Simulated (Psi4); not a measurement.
# BiFH2 (BiH2F) at MP2/def2-TZVP (core potential)

Aim: the vertical singlet–triplet gap of BiFH2 (BiH2F) at MP2/def2-TZVP (core potential), from 2 runs. 

The calculation is run with Psi4 1.11.

### 1 The molecule

BiFH2 has 4 atoms, charge 0, and is taken as a singlet. As SMILES, `[H][Bi]([H])[F]`. The shape comes from GFN2-xTB, which is rough for such elements, and wasn't checked as a minimum.

Bond lengths: Bi1–F4 2.086 Å, Bi1–H2 1.769 Å, Bi1–H3 1.768 Å. Angles: H2–Bi1–F4 90.5°, H3–Bi1–F4 90.5°, H2–Bi1–H3 87.9°.

### 2 A single-point energy at MP2/def2-TZVP (core potential)

Input file job.dat:

```
memory 1600 mb

molecule m {
  0 1
  Bi     0.030400     0.066290     0.814470
  H      1.463220     0.046060    -0.222010
  H     -0.640490     1.312350    -0.245560
  F     -0.853130    -1.424700    -0.346900
  symmetry c1
}

set reference rhf
set puream true
set e_convergence 1e-09
set d_convergence 1e-08
set scf_type pk
set num_frozen_docc 5
set mp2_type conv

energy("mp2/def2-TZVP")
```

On the command line:

```bash
psi4 job.dat job.out -n 1
```

job.out:

```text
Psi4 1.11 release

   => Loading Basis Set <=

    Name: DEF2-TZVP
    Role: ORBITAL
    Keyword: BASIS

    !!!  WARNING: ECP capability is in beta. Please check occupations closely.  !!!

         ---------------------------------------------------------
                                   SCF
                              RHF Reference
                        1 Threads,   1525 MiB Core
         ---------------------------------------------------------

  ==> Geometry <==

    Molecular point group: c1
    Full point group: C1

    Geometry (in Angstrom), charge = 0, multiplicity = 1:

       Center              X                  Y                   Z               Mass
    ------------   -----------------  -----------------  -----------------  -----------------
         BI           0.069644145141     0.117789827964     0.105120321359   208.980399100000
         H            1.502464145141     0.097559827964    -0.931359678641     1.007825032230
         H           -0.601245854859     1.363849827964    -0.954909678641     1.007825032230
         F           -0.813885854859    -1.373200172036    -1.056249678641    18.998403162730

  Running in c1 symmetry.

[... 83 lines left out ...]
   @RHF iter SAD:  -311.65589073498182   -3.11656e+02   0.00000e+00
[... 2 lines left out ...]
   @RHF iter   3:  -314.18799663009094   -3.88828e-02   5.24813e-04 ADIIS/DIIS
[... 2 lines left out ...]
   @RHF iter   6:  -314.18932428081007   -3.04156e-05   1.25670e-05 DIIS
[... 2 lines left out ...]
   @RHF iter   9:  -314.18932724611204   -4.36754e-08   4.11614e-07 DIIS
[... 2 lines left out ...]
   @RHF iter  12:  -314.18932724905295   -3.32534e-11   1.53609e-08 DIIS
[... 26 lines left out ...]
    Final Occupation by Irrep:
[... 10 lines left out ...]
    One-Electron Energy =                -653.4562954679788618
[... 16 lines left out ...]
 Dipole X            :          9.7400264           -9.1121442            0.6278822
[... 22 lines left out ...]
 OEINTS: Overlap, kinetic, potential, dipole, and quadrupole integrals
[... 51 lines left out ...]
  E_CONVERGENCE                 => 1e-09           !
[... 18 lines left out ...]
  MBIS_D_CONVERGENCE            => (empty)
[... 50 lines left out ...]
  R_CONVERGENCE                 => (empty)
[... 22 lines left out ...]
                             MP2

 ==============================================================================
 ==============================================================================
 ==============================================================================

	MO spaces per irreps...

	IRREP   FC    OCC   VIR  FV
	==============================
	   A     5    12    76    0
	==============================

	Memory is   1600 MB
	Cost of iabc is     56 MB
	Cost of abcd is    248 MB
	Switching to the incore algorithm for iabc..
	Switching to the incore algorithm for abcd..

	Computing MP2 energy using SCF MOs (Canonical MP2)...
	==============================================================================
	Nuclear Repulsion Energy (a.u.)    :    69.95401767600642
	SCF Energy (a.u.)                  :  -314.18932724905727
	REF Energy (a.u.)                  :  -314.18932724905727
	Alpha-Alpha Contribution (a.u.)    :    -0.10703233992272
	Alpha-Beta Contribution (a.u.)     :    -0.47714500134424
	Beta-Beta Contribution (a.u.)      :    -0.10703233992272
	Scaled_SS Correlation Energy (a.u.):    -0.07135489328181
	Scaled_OS Correlation Energy (a.u.):    -0.57257400161308
	SCS-MP2 Total Energy (a.u.)        :  -314.83325614395221
	SOS-MP2 Total Energy (a.u.)        :  -314.76190125067035
	SCSN-MP2 Total Energy (a.u.)       :  -314.56608108558527
	SCS-MP2-VDW Total Energy (a.u.)    :  -314.90710519070063
	SOS-PI-MP2 Total Energy (a.u.)     :  -314.85733025093919
	MP2 Correlation Energy (a.u.)      :    -0.69120968118968
	MP2 Total Energy (a.u.)            :  -314.88053693024693
	==============================================================================

	total time  =          2 seconds =       0.03 minutes

    Psi4 run time: 0:00:05.73
```

Wall time 7.2 s (1 thread of Intel Xeon Platinum 8259CL at 2.50GHz (Skylake/Cascade Lake), shared host); peak memory 0.5 GiB.

### 3 The triplet

Input file bifh2.json:

```json
{
 "schema_name": "qcschema_input",
 "schema_version": 1,
 "molecule": {
  "schema_name": "qcschema_molecule",
  "schema_version": 2,
  "symbols": ["Bi", "H", "H", "F"],
  "geometry": [0.05744767, 0.12526994, 1.53912524, 2.76508506, 0.08704079, -0.4195381, -1.21035069, 2.47998208, -0.46404115, -1.61218205, -2.69229281, -0.65554599],
  "molecular_charge": 0,
  "molecular_multiplicity": 3,
  "fix_symmetry": "c1",
  "fix_com": true,
  "fix_orientation": true
 },
 "driver": "energy",
 "model": {
  "method": "mp2",
  "basis": "def2-TZVP"
 },
 "keywords": {
  "reference": "uhf",
  "puream": true,
  "e_convergence": 1e-09,
  "d_convergence": 1e-08,
  "scf_type": "pk",
  "num_frozen_docc": 5,
  "mp2_type": "conv",
  "maxiter": 200
 }
}
```

On the command line:

```bash
psi4 --qcschema bifh2.json -n 1 --memory 1600MB
```

stdout, shortened:

```text
[...]
    !!!  WARNING: ECP capability is in beta. Please check occupations closely.  !!!
[...]
  Running in c1 symmetry.
[...]
   @UHF iter   2:  -313.97679748433529   -9.20446e-02   4.90566e-03 DIIS/ADIIS
[...]
   @UHF iter  22:  -314.03658797530147   -7.21911e-12   8.16965e-09 DIIS
[...]
	SCS-MP2 Total Energy (a.u.)        :  -314.66350826983040
	SOS-MP2 Total Energy (a.u.)        :  -314.63779339702205
	SCSN-MP2 Total Energy (a.u.)       :  -314.41654439808980
[...]
	SOS-PI-MP2 Total Energy (a.u.)     :  -314.68403996792364
[...]
	MP2 Total Energy (a.u.)            :  -314.71493801544705
[...]
```

The result, in JSON:

```text
{
 "driver": "energy",
 "model": {
  "method": "mp2",
  "basis": "def2-TZVP"
 },
 "success": true,
 "return_result": -314.71493801544705,
 "properties": {
  "calcinfo_nbasis": 93,
  "calcinfo_nmo": 93,
  "calcinfo_nalpha": 18,
  "calcinfo_nbeta": 16,
  "calcinfo_natom": 4,
  "nuclear_repulsion_energy": 69.95401773092239,
  "return_energy": -314.71493801544705,
  "scf_one_electron_energy": -653.0291699054455,
  "scf_two_electron_energy": 269.0385641992217,
  "scf_dipole_moment": [0.57260440651228, 0.9704446110086344, 0.9848516475410065],
  "scf_total_energy": -314.0365879753015,
  "scf_iterations": 22,
  "mp2_same_spin_correlation_energy": -0.21588433112971178,
  "mp2_opposite_spin_correlation_energy": -0.46246570901584594,
  "mp2_singles_energy": 0.0,
  "mp2_doubles_energy": -0.6783500401455577,
  "mp2_correlation_energy": -0.678350040145574,
  "mp2_total_energy": -314.71493801544705
 }
}
```

Run time: 9 s. Hardware: 1 thread of Intel Xeon Platinum 8259CL at 2.50GHz (Skylake/Cascade Lake), shared host; peak memory 0.51 GiB.

### 4 Summary of results

Level: MP2/def2-TZVP (core potential), 5 core orbitals frozen.

| quantity | value |
| --- | --- |
| singlet: total energy | -314.88054 Eh |
| singlet: HOMO energy (Hartree–Fock orbitals) | -10.80 eV |
| singlet: LUMO energy (Hartree–Fock orbitals) | 0.94 eV |
| singlet: HOMO–LUMO gap (Hartree–Fock orbitals) | 11.74 eV |
| singlet: correlation energy (5 core orbitals frozen) | -691.2 mEh |
| triplet: total energy | -314.71494 Eh |
| triplet: HOMO energy (Hartree–Fock orbitals) (highest over α and β) | -6.50 eV |
| triplet: LUMO energy (Hartree–Fock orbitals) (lowest over α and β) | -2.76 eV |
| triplet: correlation energy (5 core orbitals frozen) | -678.4 mEh |
| triplet: ⟨S²⟩ | 2.026 |
| vertical energy of the triplet above the singlet | 4.506 eV |

In words: At this shape the triplet lies 4.51 eV (435 kJ/mol) above the singlet.
